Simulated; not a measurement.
# Mg3CF2: a trial structure relaxed, part 3 of 3

The task: take a trial cell of Mg3CF2 to zero force and stress.

DFT PBE, scalar-relativistic, plane waves, PAW.

## (7) Changing settings: occupations.method cold, occupations.width 0.15

input.yaml

```yaml
crystal:
  lattice:
    - [2.71929694, 0.0, 0.0]
    - [0.0, 2.71929694, 0.0]
    - [0.0, 0.0, 11.4505628442]
  atoms:
    - { symbol: Mg, position: [0.0, 0.0, 0.6346110696] }
    - { symbol: Mg, position: [0.0, 0.0, 0.0] }
    - { symbol: Mg, position: [0.0, 0.0, 0.3653889304] }
    - { symbol: C, position: [0.5, 0.5, 0.5] }
    - { symbol: F, position: [0.5, 0.5, 0.7356061469] }
    - { symbol: F, position: [0.5, 0.5, 0.2643938531] }
basis:
  ecutwfc: 420
kpoints:
  mp_grid: { grid: [14, 14, 4] }
hamiltonian:
  xc: pbe
scf:
  occupations: { method: cold, width: 0.15 }
output:
  forces: true
  eigenvalues: true
  stress: true
relax:
  adjacent_minimum: "off"
  f_tol: 0.01
  max_steps: 80
  cell: { stress_tol: 0.05 }
```

Run with:

```bash
> dft run input.yaml --threads 1 --pin off --max-ram 2048MiB --backend cpu --events-out ev --progress --plain --runs-dir out
```

What it wrote:

```text
Warning: RAYON_NUM_THREADS=1 ignored (pool sized by the plan → 1); use --threads N
Engine: dft, x86_64-unknown-linux-gnu
Pseudopotentials: kind: paw
Pseudopotential: Mg, paw, valence charge 10, recommended cutoff 420 eV (normal), Mg.paw
Pseudopotential: C, paw, valence charge 4, recommended cutoff 420 eV (normal), C.paw
Pseudopotential: F, paw, valence charge 7, recommended cutoff 420 eV (normal), F.paw
Functional definition: PBE
  parameter kappa = 0.804
  parameter beta = 0.06672455060314922
  exchange = pbe_x(kappa = kappa, mu = beta*pi^2/3)
  correlation = pbe_c(beta = beta)
Crystal: 6 atoms, lattice volume = 84.672 Å³
Basis set: ecut = 420 eV, 1691 PW (Γ), exchange–correlation on 40×40×160 points (8 copies of the dense FFT grid, shifted against one another)
Bands: 30, of which v1, the nominal top of the filled ones, is band 24 counted from 1 (23 counted from 0)
Symmetry: 16 space group operations
Space group: P4/mmm (ITA 123), of the structure as read, at distance tolerance 4.4e-5 Å
k-points: 108 of 784
Non-local potential: Mg, projectors of the file, l = 0: 3, l = 1: 2, l = 2: 1
Non-local potential: C, projectors of the file, l = 0: 2, l = 1: 2, l = 2: 1
Non-local potential: F, projectors of the file, l = 0: 2, l = 1: 2, l = 2: 1
PAW form: soft (Blöchl's): semilocal exchange-correlation on the pseudo side does not see the compensation charge
PAW one-centre angular grid: Mg, 110 points (default); XC on 64 Gauss nodes
PAW one-centre angular grid: C, 110 points (default); XC on 64 Gauss nodes
PAW one-centre angular grid: F, 110 points (default); XC on 64 Gauss nodes
Initial density: superposition of atomic densities (neutral atoms: chi_scale 0, normalization atom), corrected by the library's trained network
Initial wavefunctions: pseudopotential atomic-orbital guess
Functional: x = pbe(κ = 0.804, μ = 0.2195149727645171), c = pbe(β = 0.06672455060314922)
SCF iter   1: F=—  HF=-7639.126243 eV  |F-HF|=—  |Δ(HF+E_count)|=         —  Δρ=1.14e-2  dr2=1.75e0  ethr=1.77e-3  ⟨swp⟩=5.8  Hψ=14321  notcnv=0  defer=3
preconditioner: auto → LDOS  [metal: Δε(μ)=0.053 eV  Ē_g=9.723 eV  σ=0.150 eV  W_gap=0.23  n_scr=20 (ndim 8)  ℏωp=18.0 eV  f_vac=0.070  D(μ)=0.95/eV (n_scr^D=4)  β→1.0]
SCF iter   2: F=—  HF=-7639.191501 eV  |F-HF|=—  |Δ(HF+E_count)|=   6.53e-2  S|Δr|=    0.00e0  Δρ=1.63e-2  dr2=3.11e0  ethr=1.77e-3  ⟨swp⟩=2.0  Hψ=5372  notcnv=0  defer=144
SCF iter   3: F=—  HF=-7639.011502 eV  |F-HF|=—  |Δ(HF+E_count)|=   1.80e-1  S|Δr|=    0.00e0  Δρ=4.77e-3  dr2=2.39e-1  ethr=1.77e-3  ⟨swp⟩=1.8  Hψ=4247  notcnv=0  defer=107
SCF iter   4: F=—  HF=-7638.991566 eV  |F-HF|=—  |Δ(HF+E_count)|=   1.99e-2  S|Δr|=    0.00e0  Δρ=6.23e-4  dr2=9.56e-4  ethr=4.98e-4  ⟨swp⟩=1.2  Hψ=3278  notcnv=0  defer=100
SCF iter   5: F=—  HF=-7638.991552 eV  |F-HF|=—  |Δ(HF+E_count)|=   1.38e-5  S|Δr|=    0.00e0  Δρ=2.40e-4  dr2=8.80e-5  ethr=1.99e-6  ⟨swp⟩=1.9  Hψ=4239  notcnv=0  defer=72
SCF iter   6: F=—  HF=-7638.991340 eV  |F-HF|=—  |Δ(HF+E_count)|=   2.12e-4  S|Δr|=    0.00e0  Δρ=6.57e-5  dr2=2.42e-5  ethr=1.83e-7  ⟨swp⟩=2.0  Hψ=4037  notcnv=0  defer=75
SCF iter   7: F=—  HF=-7638.991340 eV  |F-HF|=—  |Δ(HF+E_count)|=   4.14e-8  S|Δr|=    0.00e0  Δρ=2.09e-5  dr2=6.48e-7  ethr=5.05e-8  ⟨swp⟩=1.1  Hψ=3112  notcnv=0  defer=76
SCF iter   8: F=—  HF=-7638.991340 eV  |F-HF|=—  |Δ(HF+E_count)|=   5.12e-7  S|Δr|=    0.00e0  Δρ=8.46e-6  dr2=5.09e-7  ethr=2.08e-10  ⟨swp⟩=10.1  Hψ=15271  notcnv=0
SCF iter   9: F=-7638.991340 eV  HF=-7638.991340 eV  |F-HF|=1.79e-8  |Δ(HF+E_count)|=   2.23e-8  S|Δr|=    0.00e0  Δρ=2.47e-6  dr2=1.98e-8  ethr=2.08e-10  ⟨swp⟩=3.0  Hψ=10563  notcnv=0
SCF 1 converged in 9 iterations: F = -7638.991340 eV  dr2 = 1.98e-8
relax step   1: F+E_penalty+E_count = -7638.99134021 eV  Δ(F+E_penalty+E_count) = +0.000e0 eV  max|allowed force component| = 2.162e-1 eV/Å  Δτ_max = 0.0000 Å  P = +0.219 GPa  Ω = 84.672 Å³  (9 SCF iters, dr2 threshold 1.00e-7 eV, accepted)
Crystal: 6 atoms, lattice volume = 85.061 Å³
Basis set: ecut = 420 eV, 1697 PW (Γ), exchange–correlation on 40×40×160 points (8 copies of the dense FFT grid, shifted against one another)
Initial density: handed on by an earlier stage of this run
Initial wavefunctions: those handed on with the density
iter 1 solved again at ethr=1.72e-4 eV; its pass at ethr=3.10e-3 eV (dr2=8.25e-2 eV) is discarded
SCF iter   1: F=—  HF=-7639.004020 eV  |F-HF|=—  |Δ(HF+E_count)|=         —  Δρ=6.85e-3  dr2=8.24e-2  ethr=1.72e-4  ⟨swp⟩=1.0  Hψ=15687  notcnv=0
preconditioner: auto → LDOS  [metal: Δε(μ)=0.015 eV  Ē_g=9.522 eV  σ=0.150 eV  W_gap=0.06  n_scr=20 (ndim 8)  ℏωp=18.0 eV  f_vac=0.083  D(μ)=0.97/eV (n_scr^D=4)  β→1.0]
SCF iter   2: F=—  HF=-7638.992976 eV  |F-HF|=—  |Δ(HF+E_count)|=   1.10e-2  S|Δr|=    0.00e0  Δρ=3.43e-3  dr2=9.40e-3  ethr=1.72e-4  ⟨swp⟩=2.0  Hψ=4816  notcnv=0
SCF iter   3: F=—  HF=-7638.989681 eV  |F-HF|=—  |Δ(HF+E_count)|=   3.29e-3  S|Δr|=    0.00e0  Δρ=1.15e-3  dr2=8.81e-4  ethr=1.96e-5  ⟨swp⟩=2.0  Hψ=4544  notcnv=0
SCF iter   4: F=—  HF=-7638.989482 eV  |F-HF|=—  |Δ(HF+E_count)|=   1.99e-4  S|Δr|=    0.00e0  Δρ=2.63e-4  dr2=7.92e-5  ethr=1.84e-6  ⟨swp⟩=2.0  Hψ=4423  notcnv=0
SCF iter   5: F=—  HF=-7638.989270 eV  |F-HF|=—  |Δ(HF+E_count)|=   2.12e-4  S|Δr|=    0.00e0  Δρ=3.44e-5  dr2=1.78e-6  ethr=1.65e-7  ⟨swp⟩=2.0  Hψ=4071  notcnv=0
SCF iter   6: F=-7638.989270 eV  HF=-7638.989270 eV  |F-HF|=2.45e-8  |Δ(HF+E_count)|=   1.26e-7  S|Δr|=    0.00e0  Δρ=6.98e-6  dr2=6.85e-8  ethr=1.25e-9  ⟨swp⟩=5.8  Hψ=13120  notcnv=0
SCF 2 converged in 6 iterations: F = -7638.989270 eV  dr2 = 6.85e-8
relax step   2: F+E_penalty+E_count = -7638.98927035 eV  Δ(F+E_penalty+E_count) = +2.070e-3 eV  max|allowed force component| = 2.233e-1 eV/Å  Δτ_max = 0.0328 Å  P = +0.531 GPa  Ω = 85.061 Å³  energy of the carried Pulay correction = -8.226e-4 eV  (6 SCF iters, dr2 threshold 6.00e-7 eV, rejected (line search))
Crystal: 6 atoms, lattice volume = 84.853 Å³
iter 1 solved again at ethr=4.21e-4 eV; its pass at ethr=3.10e-3 eV (dr2=2.02e-1 eV) is discarded
SCF iter   1: F=—  HF=-7639.022610 eV  |F-HF|=—  |Δ(HF+E_count)|=         —  Δρ=6.61e-3  dr2=2.01e-1  ethr=4.21e-4  ⟨swp⟩=1.0  Hψ=13784  notcnv=0
preconditioner: auto → LDOS  [metal: Δε(μ)=0.045 eV  Ē_g=9.589 eV  σ=0.150 eV  W_gap=0.21  n_scr=20 (ndim 8)  ℏωp=18.0 eV  f_vac=0.078  D(μ)=0.93/eV (n_scr^D=4)  β→1.0]
SCF iter   2: F=—  HF=-7639.004125 eV  |F-HF|=—  |Δ(HF+E_count)|=   1.85e-2  S|Δr|=    0.00e0  Δρ=3.90e-3  dr2=1.34e-2  ethr=4.20e-4  ⟨swp⟩=2.0  Hψ=5268  notcnv=0  defer=8
SCF iter   3: F=—  HF=-7638.999745 eV  |F-HF|=—  |Δ(HF+E_count)|=   4.38e-3  S|Δr|=    0.00e0  Δρ=1.65e-3  dr2=2.56e-3  ethr=2.80e-5  ⟨swp⟩=2.0  Hψ=5099  notcnv=0  defer=9
SCF iter   4: F=—  HF=-7638.999265 eV  |F-HF|=—  |Δ(HF+E_count)|=   4.80e-4  S|Δr|=    0.00e0  Δρ=3.95e-4  dr2=1.86e-4  ethr=5.33e-6  ⟨swp⟩=2.0  Hψ=4177  notcnv=0  defer=9
SCF iter   5: F=—  HF=-7638.999237 eV  |F-HF|=—  |Δ(HF+E_count)|=   2.80e-5  S|Δr|=    0.00e0  Δρ=5.02e-5  dr2=1.87e-6  ethr=3.87e-7  ⟨swp⟩=2.0  Hψ=3884  notcnv=0  defer=10
SCF iter   6: F=—  HF=-7638.999013 eV  |F-HF|=—  |Δ(HF+E_count)|=   2.24e-4  S|Δr|=    0.00e0  Δρ=1.19e-5  dr2=7.52e-7  ethr=3.89e-9  ⟨swp⟩=2.0  Hψ=4404  notcnv=0  defer=9
SCF iter   7: F=—  HF=-7638.999013 eV  |F-HF|=—  |Δ(HF+E_count)|=   7.47e-8  S|Δr|=    0.00e0  Δρ=2.06e-6  dr2=1.01e-8  ethr=1.57e-9  ⟨swp⟩=1.8  Hψ=3238  notcnv=0  defer=9
SCF iter   8: F=—  HF=-7638.999013 eV  |F-HF|=—  |Δ(HF+E_count)|=   5.87e-9  S|Δr|=    0.00e0  Δρ=5.35e-7  dr2=4.12e-10  ethr=2.11e-11  ⟨swp⟩=2.0  Hψ=4270  notcnv=0  defer=9
SCF iter   9: F=—  HF=-7638.999013 eV  |F-HF|=—  |Δ(HF+E_count)|=  2.56e-10  S|Δr|=    0.00e0  Δρ=2.01e-7  dr2=7.86e-11  ethr=1.00e-12  ⟨swp⟩=8.8  Hψ=14274  notcnv=0
SCF iter  10: F=-7638.999013 eV  HF=-7638.999013 eV  |F-HF|=1.00e-11  |Δ(HF+E_count)|=  2.09e-11  S|Δr|=    0.00e0  Δρ=4.32e-8  dr2=5.60e-12  ethr=1.00e-12  ⟨swp⟩=4.0  Hψ=9637  notcnv=0
SCF 3 converged in 10 iterations: F = -7638.999013 eV  dr2 = 5.60e-12
relax step   3: F+E_penalty+E_count = -7638.99901306 eV  Δ(F+E_penalty+E_count) = -7.673e-3 eV  max|allowed force component| = 8.505e-2 eV/Å  Δτ_max = 0.0126 Å  P = +0.066 GPa  Ω = 84.853 Å³  energy of the carried Pulay correction = -3.834e-4 eV  (10 SCF iters, accepted)
[... 11 lines left out ...]
relax step   4: F+E_penalty+E_count = -7639.00367602 eV  Δ(F+E_penalty+E_count) = -4.663e-3 eV  max|allowed force component| = 4.087e-2 eV/Å  Δτ_max = 0.0345 Å  P = -0.009 GPa  Ω = 84.097 Å³  energy of the carried Pulay correction = +1.223e-3 eV  (6 SCF iters, dr2 threshold 6.00e-7 eV, accepted)
[... 10 lines left out ...]
relax step   5: F+E_penalty+E_count = -7639.00413019 eV  Δ(F+E_penalty+E_count) = -4.542e-4 eV  max|allowed force component| = 9.579e-4 eV/Å  Δτ_max = 0.0076 Å  P = -0.105 GPa  Ω = 84.046 Å³  energy of the carried Pulay correction = +1.332e-3 eV  (6 SCF iters, dr2 threshold 2.80e-7 eV, accepted)
[... 10 lines left out ...]
relax step   6: F+E_penalty+E_count = -7639.00443597 eV  Δ(F+E_penalty+E_count) = -3.058e-4 eV  max|allowed force component| = 1.726e-3 eV/Å  Δτ_max = 0.0027 Å  P = -0.056 GPa  Ω = 83.927 Å³  energy of the carried Pulay correction = +1.588e-3 eV  (6 SCF iters, dr2 threshold 4.65e-8 eV, accepted)
[... 10 lines left out ...]
relax step   7: F+E_penalty+E_count = -7639.00463511 eV  Δ(F+E_penalty+E_count) = -1.991e-4 eV  max|allowed force component| = 1.495e-3 eV/Å  Δτ_max = 0.0012 Å  P = -0.006 GPa  Ω = 83.840 Å³  energy of the carried Pulay correction = +1.774e-3 eV  (6 SCF iters, dr2 threshold 1.05e-8 eV, accepted)
[... 10 lines left out ...]
relax step   8: F+E_penalty+E_count = -7639.00316088 eV  Δ(F+E_penalty+E_count) = +1.474e-3 eV  max|allowed force component| = 1.451e-3 eV/Å  Δτ_max = 0.0000 Å  P = -0.040 GPa  Ω = 83.840 Å³  stress off target by 8.90e-2 GPa  SCF on the basis re-selected at this cell (its energy is not comparable with the rows above)  (6 SCF iters)
[... 11 lines left out ...]
relax step   9: F+E_penalty+E_count = -7639.00367072 eV  Δ(F+E_penalty+E_count) = -5.098e-4 eV  max|allowed force component| = 4.894e-4 eV/Å  Δτ_max = 0.0067 Å  P = -0.003 GPa  Ω = 83.637 Å³  energy of the carried Pulay correction = +4.604e-4 eV  (6 SCF iters, dr2 threshold 1.98e-8 eV, accepted)
Basis set: ecut = 420 eV, 1673 PW (Γ), exchange–correlation on 40×40×150 points (8 copies of the dense FFT grid, shifted against one another)
iter 1 solved again at ethr=3.32e-8 eV; its pass at ethr=3.10e-3 eV (dr2=1.59e-5 eV) is discarded
SCF iter   1: F=—  HF=-7639.003622 eV  |F-HF|=—  |Δ(HF+E_count)|=         —  Δρ=2.19e-5  dr2=5.91e-8  ethr=3.32e-8  ⟨swp⟩=3.3  Hψ=23173  notcnv=0
preconditioner: auto → LDOS  [metal: Δε(μ)=0.035 eV  Ē_g=9.554 eV  σ=0.150 eV  W_gap=0.15  n_scr=20 (ndim 8)  ℏωp=18.2 eV  f_vac=0.064  D(μ)=0.96/eV (n_scr^D=4)  β→1.0]
SCF iter   2: F=—  HF=-7639.003195 eV  |F-HF|=—  |Δ(HF+E_count)|=   4.27e-4  S|Δr|=    0.00e0  Δρ=9.13e-6  dr2=3.14e-8  ethr=1.23e-10  ⟨swp⟩=2.6  Hψ=6044  notcnv=0
SCF iter   3: F=—  HF=-7639.003195 eV  |F-HF|=—  |Δ(HF+E_count)|=   7.44e-9  S|Δr|=    0.00e0  Δρ=4.41e-6  dr2=9.33e-9  ethr=6.55e-11  ⟨swp⟩=2.0  Hψ=4516  notcnv=0
SCF iter   4: F=—  HF=-7639.003195 eV  |F-HF|=—  |Δ(HF+E_count)|=  7.91e-11  S|Δr|=    0.00e0  Δρ=9.33e-7  dr2=4.41e-10  ethr=1.94e-11  ⟨swp⟩=2.0  Hψ=4220  notcnv=0
SCF iter   5: F=-7639.003195 eV  HF=-7639.003195 eV  |F-HF|=4.55e-12  |Δ(HF+E_count)|=  2.36e-10  S|Δr|=    0.00e0  Δρ=2.10e-7  dr2=2.04e-11  ethr=1.00e-12  ⟨swp⟩=3.1  Hψ=12722  notcnv=0
SCF 10 converged in 5 iterations: F = -7639.003195 eV  dr2 = 2.04e-11
relax step  10: F+E_penalty+E_count = -7639.00319484 eV  Δ(F+E_penalty+E_count) = +4.759e-4 eV  max|allowed force component| = 4.253e-4 eV/Å  Δτ_max = 0.0000 Å  P = -0.009 GPa  Ω = 83.637 Å³  stress off target by 1.34e-2 GPa  SCF on the basis re-selected at this cell (its energy is not comparable with the rows above)  (5 SCF iters)
basis re-selected at this cell: Δ(F+E_penalty+E_count) = +4.759e-4 eV, ΔP = -0.006 GPa vs the last step (what re-selecting the basis moved, of the pressure what is left beyond the Pulay correction that the steps carried, after the strain that the cell walked since its last selection, with what the two solves' SCF thresholds leave and, on support functions, any second-order correction that the steps lacked; it is no measure of the basis error at this ecutwfc). The dense FFT grid was sized anew with the basis: this SCF ran on 20×20×75 points, the steps before it on 20×20×80, so part of this shift can come from that change (see relax.cell in the input reference). This SCF's stress stands 1.34e-2 GPa from its target on what of the cell is left free (relax.cell.stress_tol is 5.00e-2 GPa) and its largest allowed force component is 4.25e-4 eV/Å (relax.f_tol is 1.00e-2 eV/Å): within both
SCF converged after 5 iterations
Stability not checked: this state was not tested for a lower state beside it, because cold or Methfessel-Paxton smearing, or corrected tetrahedra, fill the levels in a way that the test cannot read (fill_not_monotonic; see scf.lower_state_search)
Free energy (F): -7639.003195 eV
Harris-Foulkes:  -7639.003195 eV  (|F-HF|=4.55e-12)
Internal energy: -7639.004943 eV  (E = F + TS)
E sigma→0 (E₀):  -7639.003778 eV
Entropy (-TS):   0.001748 eV (0.291 meV/atom)
Fermi energy:    6.750150 eV
Step filling:    the computed levels leave a gap of 0.0346 eV = 0.2 smearing widths at the electron count; against every level under it full and every level over it empty, smearing changes F+E_penalty+E_count by +1.131 meV and its σ→0 estimate by +0.548 meV
--- Per-component energies (eV) ---
  E_band       = -1109.692774
  E_kinetic    = 724.384452
  E_local      = -6767.642961  (includes V_loc(G=0)·N_el)
  E_nonlocal   = 460.515959
  E_hartree    = 2535.324272
  E_xc         = -294.472931
  E_vxc        = -376.085167  (∫ρ·V_xc dr)
  E_paw        = -1376.248149  (= ΣΔE_a)
  E_vpaw       = -221.517833  (= ΣTr[D̂ρ^β])
  E_aug_tail   = 0.004032  (compensation charges beyond the density's cutoff)
  E_ewald      = -2920.869617
  E_smearing   = 0.001748  (= −TS)
  E_closure    = 0.000000  (closes the sum)
  Σ components = -7639.003195   (vs F -7639.003195, Δ=0.00e0)
--- Forces (eV/Å), atoms counted from 1 ---
  atom   1  Mg     0.00000000     0.00000000    -0.00023537
  atom   2  Mg     0.00000000     0.00000000     0.00000000
  atom   3  Mg     0.00000000     0.00000000     0.00023537
  atom   4  C     -0.00000000     0.00000000     0.00000000
  atom   5  F      0.00000000     0.00000000     0.00042534
  atom   6  F      0.00000000     0.00000000    -0.00042534
  max |Σ_I F_I| component: 1.18e-30 eV/Å
--- Stress (GPa, compression-positive) ---
       -0.013446       0.000000       0.000000
        0.000000      -0.013446       0.000000
        0.000000       0.000000      -0.000364
  P = ⅓ Tr σ = -0.0091 GPa (-0.091 kbar)
--- Band table (eV; the first three rows and the last of 108) ---
  k-point 0: bands = ["-69.6981", "-69.3205", "-69.3194", "-36.5096", "-36.3816", "-36.3816", "-36.0630", "-36.0460", "-36.0394", "-36.0394", "-36.0381", "-36.0381", "-17.8896", "-17.8874", "-5.1525", "-0.4985", "0.1598", "1.6675", "1.6675", "1.6692", "1.6692", "1.9026", "3.6378", "7.2452", "8.7662", "8.7662", "8.9456", "11.4292", "13.5658", "15.8158"]
  k-point 1: bands = ["-69.6981", "-69.3205", "-69.3194", "-36.5096", "-36.3816", "-36.3816", "-36.0630", "-36.0460", "-36.0394", "-36.0394", "-36.0381", "-36.0381", "-17.8895", "-17.8875", "-5.1523", "-0.5639", "0.3170", "1.6675", "1.6675", "1.6692", "1.6692", "1.7050", "3.8162", "6.9936", "8.7662", "8.7662", "9.3548", "10.9862", "14.0465", "15.7391"]
  k-point 2: bands = ["-69.6981", "-69.3205", "-69.3194", "-36.5096", "-36.3816", "-36.3816", "-36.0630", "-36.0460", "-36.0394", "-36.0394", "-36.0381", "-36.0381", "-17.8894", "-17.8876", "-5.1521", "-0.6148", "0.4897", "1.4948", "1.6675", "1.6675", "1.6693", "1.6693", "3.9862", "6.7759", "8.7662", "8.7662", "10.1192", "10.1983", "14.7743", "15.2843"]
  k-point 107: bands = ["-69.6818", "-69.3041", "-69.3031", "-36.4925", "-36.4588", "-36.4588", "-36.1168", "-36.1168", "-36.1148", "-36.1148", "-36.0413", "-36.0267", "-17.2523", "-17.2520", "-0.6641", "-0.1299", "-0.1299", "-0.1082", "-0.1082", "1.0849", "1.6531", "3.8480", "3.8480", "7.1519", "10.1234", "10.1234", "10.5942", "10.7831", "12.2913", "12.7502"]
--- Relaxed structure (8 steps of the walk, 7 accepted, 2 SCFs on fresh bases) ---
  F+E_penalty+E_count = -7639.00319484 eV   max|allowed force component| = 4.253e-4 eV/Å   (the final SCF, on the basis selected at the relaxed cell)
  cell:  # Å, volume = 83.6372 Å³
    - [2.7322142310868855, 6.895072475600877e-35, 0.0]
    - [5.404245994389877e-35, 2.7322142310868855, 0.0]
    - [0.0, 0.0, 11.2039138662363]
  atoms:
    - { symbol: Mg, position: [1.1375271878340078e-34, -1.0144141926367315e-36, 0.6345031511092207] }
    - { symbol: Mg, position: [-2.370501529247926e-34, 7.838655124920199e-36, -1.2624732218989338e-20] }
    - { symbol: Mg, position: [1.1568932769661634e-34, -2.7020305312960215e-35, 0.36549684889077927] }
    - { symbol: C, position: [0.5, 0.5, 0.5] }
    - { symbol: F, position: [0.5, 0.5, 0.7402104807656024] }
    - { symbol: F, position: [0.5, 0.5, 0.25978951923439764] }
```

Wall time 1.8 min (1 thread of AMD EPYC 7R43 (Zen 3), shared host); peak memory 0.55 GiB.

```tsv
run	ending	energy change	pressure (GPa)	gap (eV)	force (eV/Å)	cycles	time
step 6	converged	0	0.0	0.00	0.00	-	2 min
variant	converged	0.0 meV/atom (σ→0)	0.0	0.00	0.00	66	1.8 min
```

Changing the smearing moves the energy by 0.0 meV/atom (σ→0 values), and the final volume goes from 83.72 to 83.64 Å³.

## (8) Outcome

The summary covers parts 1 to 3. Changes of volume or cell count from the first structure of part 1.

| quantity | value |
| --- | --- |
| symmetry at the end (tolerance 0.05 Å) | space group P4/mmm (No. 123) |
| conventional cell | a = 2.732 Å, b = 2.732 Å, c = 11.217 Å, α = 90.00°, β = 90.00°, γ = 90.00° |
| volume | 13.95 Å³/atom |
| energy over the elements (uncorrected; H, N, O, F and Cl as molecules) | -0.91 eV/atom |
| gap on the mesh | none (metal) |

What this shows: The space group P4/mmm (No. 123) is kept, and the volume per atom grows by 17.5 % from the first guess. A negative formation energy is needed for stability but isn't enough; other structures and compounds were not set against it here. No finished test with a distortion of lower symmetry is shown, so the end may be a saddle point. A spin-polarised run here lost its starting moments, which speaks against magnetism, though one start doesn't rule it out. Other magnetic orders were not searched.
